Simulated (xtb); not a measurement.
# CHBClF2N (SMILES [H]/N=C(\F)B(F)Cl): GFN2-xTB (etemp 2000 K)

Wanted: energy and one-electron properties of CHBClF2N. 

The calculation is run with xtb 6.7.1.

4 further runs of the same task are left out: 4 set aside as unsound or not needed.

## (1) Starting point

CHBClF2N: 7 atoms, total charge 0, spin state singlet. As SMILES, `[H]/N=C(\F)B(F)Cl`. The shape is that of a GFN2-xTB optimisation. This is one conformer, not always the lowest.

Bond lengths: N1–C2 1.241 Å, C2–F3 1.376 Å, C2–B4 1.592 Å, B4–F5 1.316 Å, B4–Cl6 1.693 Å, N1–H7 1.017 Å. Angles: N1–C2–F3 120.9°, N1–C2–B4 124.0°, F3–C2–B4 115.2°, C2–B4–F5 118.1°, C2–B4–Cl6 123.0°, F5–B4–Cl6 118.8°, C2–N1–H7 117.2°.

## (2) Energy and one-electron properties at GFN2-xTB (etemp 2000 K)

The input, .CHRG:

```
0
```

The input, .UHF:

```
0
```

The input, struc.xyz:

```xyz
7
CHBClF2N
N      0.856710    -1.238610     0.192110
C     -0.097240    -0.445440     0.152200
F     -1.361200    -0.842690     0.523080
B      0.024740     1.069300    -0.320790
F      1.205700     1.507120    -0.703650
Cl    -1.290500     2.134470    -0.354200
H      0.661780    -2.184150     0.511250
```

Command:

```bash
$ xtb struc.xyz --etemp 2000 --gfn 2 --fod | tee out.txt
```

Log:

```text
* xtb version 6.7.1
   ID    Z sym.   atoms
    1    7 N      1
    2    6 C      2
    3    9 F      3, 5
    4    5 B      4
    5   17 Cl     6
    6    1 H      7

           -------------------------------------------------
          |                Calculation Setup                |
           -------------------------------------------------

          program call               : xtb struc.xyz --etemp 2000 --gfn 2 --fod
          coordinate file            : struc.xyz
          omp threads                :                     1

           -------------------------------------------------
          |                 G F N 2 - x T B                 |
           -------------------------------------------------

      * Hamiltonian:
        H0-scaling (s, p, d)           1.850000    2.230000    2.230000
        zeta-weighting                 0.500000
      * Dispersion:
        s8                             2.700000
        a1                             0.520000
        a2                             5.000000
        s9                             5.000000
      * Repulsion:
        kExp                           1.500000    1.000000
        rExp                           1.000000
      * Coulomb:
        alpha                          2.000000
        third order                    shell-resolved
        anisotropic                    true
        a3                             3.000000
        a5                             4.000000
        cn-shift                       1.200000
        cn-exp                         4.000000
        max-rad                        5.000000

          ...................................................
          :                      SETUP                      :
          :.................................................:
          :  # basis functions                  31          :
          :  # atomic orbitals                  30          :
          :  # shells                           14          :
          :  # electrons                        34          :
          :  max. iterations                   250          :
          :  Hamiltonian                  GFN2-xTB          :
          :  restarted?                      false          :
          :  GBSA solvation                  false          :
          :  PC potential                    false          :
          :  electronic temp.         2000.0000000     K    :
          :  accuracy                    1.0000000          :
          :  -> integral cutoff          0.2500000E+02      :
          :  -> integral neglect         0.1000000E-07      :
          :  -> SCF convergence          0.1000000E-05 Eh   :
          :  -> wf. convergence          0.1000000E-03 e    :
          :  Broyden damping             0.4000000          :
          :  net charge                          0          :
          :  unpaired electrons                  0          :
          ...................................................

 iter      E             dE          RMSdq      gap      omega  full diag
   1    -20.8667763 -0.208668E+02  0.841E+00    3.52       0.0  T
   2    -20.9503626 -0.835863E-01  0.538E+00    2.81       1.0  T
   3    -20.9563703 -0.600777E-02  0.267E+00    3.09       1.0  T
   4    -20.9716553 -0.152850E-01  0.657E-01    2.85       1.0  T
   5    -20.9741730 -0.251769E-02  0.363E-01    2.94       1.0  T
   6    -20.9741114  0.616426E-04  0.159E-01    2.90       1.0  T
   7    -20.9742027 -0.913599E-04  0.480E-02    2.93       1.0  T
   8    -20.9742109 -0.814633E-05  0.303E-02    2.91       1.2  T
   9    -20.9742126 -0.170986E-05  0.211E-02    2.92       1.8  T
  10    -20.9742148 -0.219679E-05  0.133E-02    2.91       2.8  T
  11    -20.9742163 -0.154928E-05  0.243E-03    2.92      15.6  T
  12    -20.9742163  0.169020E-07  0.198E-03    2.92      19.1  T
  13    -20.9742163 -0.228565E-07  0.705E-04    2.92      53.6  T
  14    -20.9742163 -0.288686E-08  0.204E-04    2.92     185.7  T

   *** convergence criteria satisfied after 14 iterations ***

         #    Occupation            Energy/Eh            Energy/eV
      -------------------------------------------------------------
         1        2.0000           -1.0786388             -29.3513
       ...           ...                  ...                  ...
        11        2.0000           -0.5540251             -15.0758
        12        2.0000           -0.5204611             -14.1625
        13        2.0000           -0.4957026             -13.4888
        14        2.0000           -0.4832899             -13.1510
        15        2.0000           -0.4777666             -13.0007
        16        2.0000           -0.4584240             -12.4744
        17        1.9996           -0.4372606             -11.8985 (HOMO)
        18        0.0004           -0.3300946              -8.9823 (LUMO)
        19                         -0.2151791              -5.8553
        20                         -0.0777697              -2.1162
        21                         -0.0244936              -0.6665
        22                         -0.0144499              -0.3932
       ...                                ...                  ...
        30                          0.6278814              17.0855
      -------------------------------------------------------------
                  HL-Gap            0.1071660 Eh            2.9161 eV
             Fermi-level           -0.3835599 Eh          -10.4372 eV

 SCC (total)                   0 d,  0 h,  0 min,  0.004 sec
 SCC setup                      ...        0 min,  0.000 sec (  1.619%)
 Dispersion                     ...        0 min,  0.000 sec (  0.765%)
 classical contributions        ...        0 min,  0.000 sec (  0.300%)
 integral evaluation            ...        0 min,  0.001 sec ( 17.803%)
 iterations                     ...        0 min,  0.002 sec ( 52.837%)
 molecular gradient             ...        0 min,  0.001 sec ( 25.067%)
 printout                       ...        0 min,  0.000 sec (  1.415%)

         :::::::::::::::::::::::::::::::::::::::::::::::::::::
         ::                     SUMMARY                     ::
         :::::::::::::::::::::::::::::::::::::::::::::::::::::
         :: total energy             -20.861465043283 Eh    ::
         :: gradient norm              0.000888357058 Eh/a0 ::
         :: HOMO-LUMO gap              2.916135215010 eV    ::
         ::.................................................::
         :: SCC energy               -20.974215530013 Eh    ::
         :: -> isotropic ES            0.061936400513 Eh    ::
         :: -> anisotropic ES          0.001486732260 Eh    ::
         :: -> anisotropic XC          0.001789411297 Eh    ::
         :: -> dispersion             -0.003844507422 Eh    ::
         :: repulsion energy           0.112750486730 Eh    ::
         :: add. restraining           0.000000000000 Eh    ::
         :: total charge               0.000000001846 e     ::
         :::::::::::::::::::::::::::::::::::::::::::::::::::::

           -------------------------------------------------
          |                Property Printout                |
           -------------------------------------------------

    * Orbital Energies and Occupations

         #    Occupation            Energy/Eh            Energy/eV
      -------------------------------------------------------------
         1        2.0000           -1.0786388             -29.3513
       ...           ...                  ...                  ...
         5        2.0000           -0.6278087             -17.0835
         6        2.0000           -0.5966256             -16.2350
         7        2.0000           -0.5820231             -15.8377
         8        2.0000           -0.5745052             -15.6331
         9        2.0000           -0.5573876             -15.1673
        10        2.0000           -0.5567534             -15.1500
        11        2.0000           -0.5540251             -15.0758
        12        2.0000           -0.5204611             -14.1625
        13        2.0000           -0.4957026             -13.4888
        14        2.0000           -0.4832899             -13.1510
        15        2.0000           -0.4777666             -13.0007
        16        2.0000           -0.4584240             -12.4744
        17        1.9996           -0.4372606             -11.8985 (HOMO)
        18        0.0004           -0.3300946              -8.9823 (LUMO)
        19                         -0.2151791              -5.8553
        20                         -0.0777697              -2.1162
        21                         -0.0244936              -0.6665
        22                         -0.0144499              -0.3932
        23                         -0.0143599              -0.3908
        24                          0.0011540               0.0314
        25                          0.0111034               0.3021
        26                          0.0755519               2.0559
        27                          0.2226016               6.0573
        28                          0.3574837               9.7276
       ...                                ...                  ...
        30                          0.6278814              17.0855
      -------------------------------------------------------------
                  HL-Gap            0.1071660 Eh            2.9161 eV
             Fermi-level           -0.3835599 Eh          -10.4372 eV

     #   Z          covCN         q      C6AA      α(0)
     1   7 N        1.774    -0.273    27.909     7.823
     2   6 C        2.595     0.193    23.899     7.994
     3   9 F        0.785    -0.228    11.530     4.011
     4   5 B        2.445     0.454    17.872     7.589
     5   9 F        0.739    -0.214    11.390     3.986
     6  17 Cl       0.845    -0.128   103.085    15.532
     7   1 H        0.860     0.197     1.124     1.661

 Mol. C6AA /au·bohr⁶  :       1033.376356
 Mol. C8AA /au·bohr⁸  :      30256.729400
 Mol. α(0) /au        :         48.596014

NFOD :     0.0009

 Loewdin FODpop      n(s)   n(p)   n(d)
     1N     0.0004   0.000  0.000  0.000
     2C     0.0001   0.000  0.000  0.000
     3F     0.0001   0.000  0.000  0.000
     4B     0.0002   0.000  0.000  0.000
     5F     0.0000   0.000  0.000  0.000
     6Cl    0.0001   0.000  0.000  0.000
     7H     0.0000   0.000  0.000  0.000

Wiberg/Mayer (AO) data.
largest (>0.10) Wiberg bond orders for each atom

 ---------------------------------------------------------------------------
     #   Z sym  total        # sym  WBO       # sym  WBO       # sym  WBO
 ---------------------------------------------------------------------------
     1   7 N    3.082 --     2 C    1.939     7 H    0.926     3 F    0.148
     2   6 C    3.882 --     1 N    1.939     4 B    0.956     3 F    0.939
     3   9 F    1.113 --     2 C    0.939     1 N    0.148
     4   5 B    3.353 --     6 Cl   1.208     5 F    1.129     2 C    0.956
     5   9 F    1.239 --     4 B    1.129
     6  17 Cl   1.338 --     4 B    1.208
     7   1 H    0.961 --     1 N    0.926
 ---------------------------------------------------------------------------

Topologies differ in total number of bonds
Writing topology from bond orders to xtbtopo.mol

molecular dipole:
                 x           y           z       tot (Debye)
 q only:        0.200      -0.180       0.016
   full:       -0.092      -0.193       0.079       0.579
molecular quadrupole (traceless):
                xx          xy          yy          xz          yz          zz
 q only:       -3.341      -1.458       1.498       1.611       0.543       1.843
  q+dip:       -6.870      -1.025       4.259       2.361      -0.152       2.611
   full:       -7.168      -0.917       3.208       2.738       0.628       3.960

 cube_pthr     :   0.050
 cube_step     :   0.400
 cube_boundoffset     :   3.000
 non-zero P (%):   0.000   nmat:       0
 Grid Boundaries (x y z) :
   5.2784427884548650        7.0335637212185915        3.9884779412664599
  -5.5722952008333433       -7.1274453150897346       -4.3297057875891731
 Total # of points       21168
 writing fod.cub
 N    (numint) :  0.000
cpu  time for cube

           -------------------------------------------------
          | TOTAL ENERGY              -20.861465043283 Eh   |
          | GRADIENT NORM               0.000888357058 Eh/α |
          | HOMO-LUMO GAP               2.916135215010 eV   |
           -------------------------------------------------

------------------------------------------------------------------------
------------------------------------------------------------------------
 total:
 * wall-time:     0 d,  0 h,  0 min,  0.019 sec
 *  cpu-time:     0 d,  0 h,  0 min,  0.019 sec
 * ratio c/w:     1.000 speedup
 SCF:
 * wall-time:     0 d,  0 h,  0 min,  0.004 sec
 *  cpu-time:     0 d,  0 h,  0 min,  0.004 sec
 * ratio c/w:     1.000 speedup
```

Standard error:

```text
normal termination of xtb
```

It also wrote fod:

```text
0.00042919
    0.00009835
    0.00005161
    0.00015644
    0.00002957
    0.00008089
    0.00001665
```

It took 0.041 s on 1 thread of Intel Xeon 6975P-C (Granite Rapids), shared host.

Atomic charges (e):

```csv
atom,Mulliken
N1,-0.273
C2,+0.193
F3,-0.228
B4,+0.454
F5,-0.214
Cl6,-0.128
H7,+0.197
```

## (3) Summary of results

At GFN2-xTB (etemp 2000 K):

```
                      quantity          value
                  total energy   -20.86147 Eh
                 dipole moment         0.58 D
                   HOMO energy      -11.90 eV
                   LUMO energy       -8.98 eV
                 HOMO–LUMO gap        2.92 eV
             dispersion energy  -10.09 kJ/mol
mean polarisability (D4 model)     48.6 bohr³
```

**Reading.** Mulliken charges run from -0.27 on N1 to +0.45 on B4.
